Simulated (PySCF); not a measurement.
# C7H9N: a tour of settings, part 2 of 3

PySCF 2.14.0. Atoms count from 0.

## 3. Spin-spin couplings: revPBE/6-31G*

Job settings and geometry (Å):

```
{"job": {"kind": "j", "xc": "revPBE", "basis": "6-31G*", "scf": {"guess": "atom"}}, "charge": 0, "multiplicity": 1}
C     -1.632722    -2.235241    -0.012924
C     -1.194536    -1.161702    -0.313989
C     -0.655056     0.137549    -0.620071
C     -1.411870     1.351219    -0.025611
C     -0.144531     1.784976     0.732275
C      0.558929     0.567418     0.214070
N      1.705417     0.132025     0.437529
C      2.185646    -1.081949    -0.152886
H     -2.020140    -3.179168     0.229207
H     -0.468927     0.219000    -1.695408
H     -2.235962     1.061470     0.623186
H     -1.772132     2.060745    -0.767362
H      0.299629     2.720348     0.394661
H     -0.232636     1.818747     1.816664
H      2.469973    -1.756405     0.655550
H      3.084625    -0.844845    -0.723343
H      1.457293    -1.582156    -0.801456
```

With the program's defaults for keys left out, this is: revPBE/6-31G* indirect spin-spin coupling, non-relativistic, gas phase.

Output:

```text
final grid: 137800 points
cycle   1  E = -326.2147296271  dE =  2.166e+00  |g| = 1.303e+00  |ddm| = 4.651e+00
cycle   2  E = -325.7965255389  dE =  4.182e-01  |g| = 1.777e+00  |ddm| = 4.069e+00
cycle   3  E = -326.6241029969  dE = -8.276e-01  |g| = 5.166e-01  |ddm| = 3.076e+00
cycle   4  E = -326.6874950974  dE = -6.339e-02  |g| = 1.202e-01  |ddm| = 5.577e-01
cycle   5  E = -326.6900293822  dE = -2.534e-03  |g| = 6.074e-02  |ddm| = 1.814e-01
cycle   6  E = -326.6907399291  dE = -7.105e-04  |g| = 3.215e-02  |ddm| = 9.007e-02
cycle   7  E = -326.6909635196  dE = -2.236e-04  |g| = 1.168e-02  |ddm| = 3.708e-02
cycle   8  E = -326.6909991002  dE = -3.558e-05  |g| = 1.842e-03  |ddm| = 1.283e-02
cycle   9  E = -326.6909999919  dE = -8.917e-07  |g| = 4.746e-04  |ddm| = 2.665e-03
cycle  10  E = -326.6910000482  dE = -5.630e-08  |g| = 1.123e-04  |ddm| = 5.864e-04
cycle  11  E = -326.6910000514  dE = -3.159e-09  |g| = 3.241e-05  |ddm| = 2.083e-04
cycle  12  E = -326.6910000516  dE = -2.572e-10  |g| = 9.918e-06  |ddm| = 5.825e-05
converged SCF energy = -326.6910000516

Indirect spin-spin couplings (Hz)
  i      j    bonds     total        FC       PSO       DSO        SD
  0 C    1 C    1    179.012   175.079     3.818     0.115         -
  0 C    2 C    2      8.918     9.250    -0.215    -0.117         -
  0 C    3 C    3      3.757     3.608     0.204    -0.055         -
  0 C    4 C    4      0.323     0.406    -0.019    -0.064         -
  0 C    5 C    3      2.657     2.455     0.238    -0.036         -
  0 C    6 N    4     -0.391    -0.229    -0.098     0.017    -0.081
  0 C    7 C    5      0.281     0.246     0.041    -0.006         -
  0 C    8 H    1    221.819   222.205    -0.993     0.607         -
  0 C    9 H    3      5.434     5.342     0.505    -0.413         -
  0 C   11 H    4      0.310     0.349     0.276    -0.314         -
  0 C   12 H    5     -0.293    -0.170     0.210    -0.334         -
  0 C   13 H    5      0.275     0.343     0.098    -0.165         -
  0 C   16 H    6      0.175     0.261    -0.245     0.159         -
  1 C    2 C    1     75.025    76.322    -1.586     0.289         -
  1 C    3 C    2     -4.168    -4.041    -0.161     0.034         -
  1 C    4 C    3      3.350     3.305     0.078    -0.033         -
  1 C    5 C    2     -5.862    -5.724    -0.211     0.073         -
  1 C    6 N    3     -1.016    -1.000    -0.041     0.002     0.023
  1 C    7 C    4     -0.545    -0.568    -0.012     0.036         -
  1 C    8 H    2     35.187    32.876     3.475    -1.164         -
  1 C    9 H    2    -11.497   -11.372    -0.132     0.008         -
  1 C   10 H    3      6.549     6.389    -0.102     0.262         -
  1 C   11 H    3      3.071     3.162     0.148    -0.239         -
  1 C   12 H    4     -2.321    -2.227     0.255    -0.348         -
  1 C   13 H    4      0.876     0.896     0.095    -0.115         -
  1 C   14 H    5      1.617     1.619    -0.007     0.005         -
  1 C   15 H    5      0.986     1.032     0.124    -0.170         -
  2 C    3 C    1     44.525    43.596     0.674     0.254         -
  2 C    4 C    2      4.513     4.642    -0.183     0.055         -
  2 C    5 C    1     37.945    37.873    -0.254     0.326         -
  2 C    6 N    2      1.895     1.704     0.345     0.016    -0.170
  2 C    7 C    3      7.679     7.728    -0.067     0.018         -
  2 C    8 H    3      3.837     4.025     0.243    -0.431         -
  2 C    9 H    1    158.220   156.519     0.480     1.220         -
  2 C   10 H    2     -2.697    -2.858     0.212    -0.051         -
  2 C   11 H    2     -1.997    -2.125     0.200    -0.072         -
  2 C   12 H    3      2.040     2.196     0.118    -0.273         -
  2 C   13 H    3      5.095     5.287     0.137    -0.328         -
  2 C   14 H    4     -1.277    -1.192     0.097    -0.182         -
  2 C   15 H    4     -1.279    -1.206     0.088    -0.162         -
  2 C   16 H    4      0.413     0.187    -0.182     0.408         -
  3 C    4 C    1     41.424    40.536     0.671     0.218         -
  3 C    5 C    2     -6.470    -6.451    -0.111     0.093         -
  3 C    6 N    3     -2.506    -2.624     0.059     0.038     0.021
  3 C    7 C    4     -0.172    -0.185     0.078    -0.065         -
  3 C    8 H    4     -2.203    -2.129     0.175    -0.249         -
  3 C    9 H    2     -3.878    -4.071     0.298    -0.105         -
  3 C   10 H    1    154.465   153.115     0.411     0.939         -
  3 C   11 H    1    150.093   148.697     0.485     0.911         -
  3 C   12 H    2     -3.005    -3.140     0.317    -0.181         -
  3 C   13 H    2     -2.522    -2.637     0.298    -0.183         -
  4 C    5 C    1     58.828    59.133    -0.591     0.287         -
  4 C    6 N    2     -9.479    -9.715     0.288     0.015    -0.068
  4 C    7 C    3      8.381     8.437     0.025    -0.081         -
  4 C    9 H    3      1.683     1.834     0.140    -0.291         -
  4 C   10 H    2     -2.607    -2.726     0.265    -0.146         -
  4 C   11 H    2     -2.322    -2.425     0.281    -0.178         -
  4 C   12 H    1    149.398   147.859     0.583     0.956         -
  4 C   13 H    1    150.101   148.602     0.542     0.956         -
  4 C   14 H    4     -1.688    -1.589     0.174    -0.273         -
  4 C   15 H    4     -1.708    -1.609     0.176    -0.276         -
  4 C   16 H    4     -0.213    -0.119     0.167    -0.261         -
  5 C    6 N    1    -12.244   -16.670     6.002    -0.100    -1.476
  5 C    7 C    2     -3.373    -2.971    -0.358    -0.044         -
  5 C    8 H    4     -1.597    -1.537     0.150    -0.210         -
  5 C    9 H    2     -5.899    -6.157     0.158     0.101         -
  5 C   10 H    3      2.874     3.067     0.000    -0.193         -
  5 C   11 H    3      4.588     4.818     0.034    -0.264         -
  5 C   12 H    2     -7.119    -7.242     0.122     0.001         -
  5 C   13 H    2     -7.511    -7.616     0.109    -0.005         -
  5 C   14 H    3      9.775    10.066     0.094    -0.385         -
  5 C   15 H    3      9.391     9.686     0.092    -0.388         -
  5 C   16 H    3      8.879     9.228    -0.510     0.162         -
  6 N    7 C    1     -1.786    -2.060     0.722    -0.087    -0.361
  6 N    9 H    3     -1.701    -1.717    -0.011     0.081    -0.055
  6 N   11 H    4     -0.207    -0.392    -0.001     0.157     0.029
  6 N   12 H    3     -1.437    -1.555     0.087     0.057    -0.026
  6 N   13 H    3     -1.340    -1.459     0.092     0.045    -0.018
  6 N   14 H    2      0.209     0.121     0.071     0.035    -0.019
  6 N   15 H    2      0.065    -0.022     0.068     0.039    -0.020
  6 N   16 H    2      0.145    -0.057     0.100     0.088     0.014
  7 C    9 H    4     -1.104    -1.121    -0.013     0.030         -
  7 C   12 H    4     -1.572    -1.468     0.180    -0.285         -
  7 C   13 H    4     -1.559    -1.456     0.178    -0.282         -
  7 C   14 H    1    145.965   144.676     0.523     0.765         -
  7 C   15 H    1    144.673   143.355     0.559     0.759         -
  7 C   16 H    1    136.389   135.050     0.498     0.840         -
  8 H    9 H    4     -4.045    -3.391     0.839    -1.493         -
  8 H   11 H    5     -0.452     0.034     0.630    -1.116         -
  8 H   12 H    6     -0.516    -0.047     0.653    -1.122         -
  8 H   13 H    6     -0.346    -0.016     0.349    -0.679         -
  8 H   14 H    7     -0.168    -0.008     0.059    -0.219         -
  8 H   15 H    7     -0.337     0.042     0.457    -0.836         -
  8 H   16 H    7     -0.275    -0.118    -0.072    -0.085         -
  9 H   10 H    3      4.947     5.787     1.341    -2.181         -
  9 H   11 H    3      9.377     9.329    -0.317     0.365         -
  9 H   12 H    4      0.276     0.607     0.409    -0.739         -
  9 H   13 H    4     -4.804    -3.970     1.383    -2.216         -
  9 H   14 H    5      1.828     2.277     0.647    -1.096         -
  9 H   15 H    5      2.790     2.924     0.050    -0.183         -
  9 H   16 H    5      0.410    -0.082    -0.922     1.414         -
 10 H   11 H    2    -14.622   -13.693     1.287    -2.217         -
 10 H   12 H    3      5.382     6.305     1.319    -2.243         -
 10 H   13 H    3     10.016    10.064    -0.260     0.213         -
 10 H   14 H    6     -0.520    -0.206     0.500    -0.814         -
 10 H   15 H    6     -0.553    -0.118     0.731    -1.165         -
 10 H   16 H    6     -0.275    -0.008     0.521    -0.788         -
 11 H   12 H    3      9.757     9.838    -0.183     0.101         -
 11 H   13 H    3      4.177     5.070     1.238    -2.130         -
 11 H   14 H    6     -0.482    -0.048     0.731    -1.165         -
 11 H   15 H    6     -0.565    -0.235     0.537    -0.866         -
 11 H   16 H    6     -0.266    -0.006     0.523    -0.784         -
 12 H   13 H    2    -20.187   -19.363     1.316    -2.139         -
 12 H   14 H    5      3.453     3.909     0.720    -1.176         -
 12 H   15 H    5      3.547     3.825     0.372    -0.650         -
 12 H   16 H    5     -0.369     0.051     0.654    -1.075         -
 13 H   14 H    5      3.196     3.465     0.356    -0.626         -
 13 H   15 H    5      3.316     3.760     0.706    -1.151         -
 13 H   16 H    5     -0.382     0.049     0.670    -1.101         -
 14 H   15 H    2    -20.040   -18.943     1.349    -2.447         -
 14 H   16 H    2    -13.018   -11.922     1.188    -2.284         -
 15 H   16 H    2    -12.147   -11.028     1.241    -2.360         -
```

Wall time 25 s (1 thread of Arm Neoverse V1, shared host); peak memory 0.48 GiB.

This basis has no tight s functions, so the Fermi-contact terms are rough.

In short: J(C0,H8) 221.8 Hz, J(C0,C1) 179.0 Hz, J(C2,H9) 158.2 Hz (means over like pairs).

## 4. Shielding tensors: X3LYP/pcSseg-1

Same as in step 3 but for these lines:

```diff
@@ -1,2 +1,2 @@
-{"job": {"kind": "j", "xc": "revPBE", "basis": "6-31G*", "scf": {"guess": "atom"}}, "charge": 0, "multiplicity": 1}
+{"job": {"kind": "nmr", "xc": "X3LYP", "basis": "pcSseg-1", "pop": false, "scf": {"level_shift": 0.9, "max_cycle": 72}}, "charge": 0, "multiplicity": 5}
 C     -1.632722    -2.235241    -0.012924
```

Level: X3LYP/pcSseg-1.

Output:

```text
NotImplementedError: this response code serves closed shells only; the SCF ended at -326.23533819 Eh with <S^2> = 6.0135
```

Run time: 2 min. Hardware: 1 thread of Arm Neoverse V1, shared host; peak memory 0.71 GiB.

Diagnosis: The input makes an open shell, and this response code serves closed shells alone. 

(Part 2 of 3 ends here.)
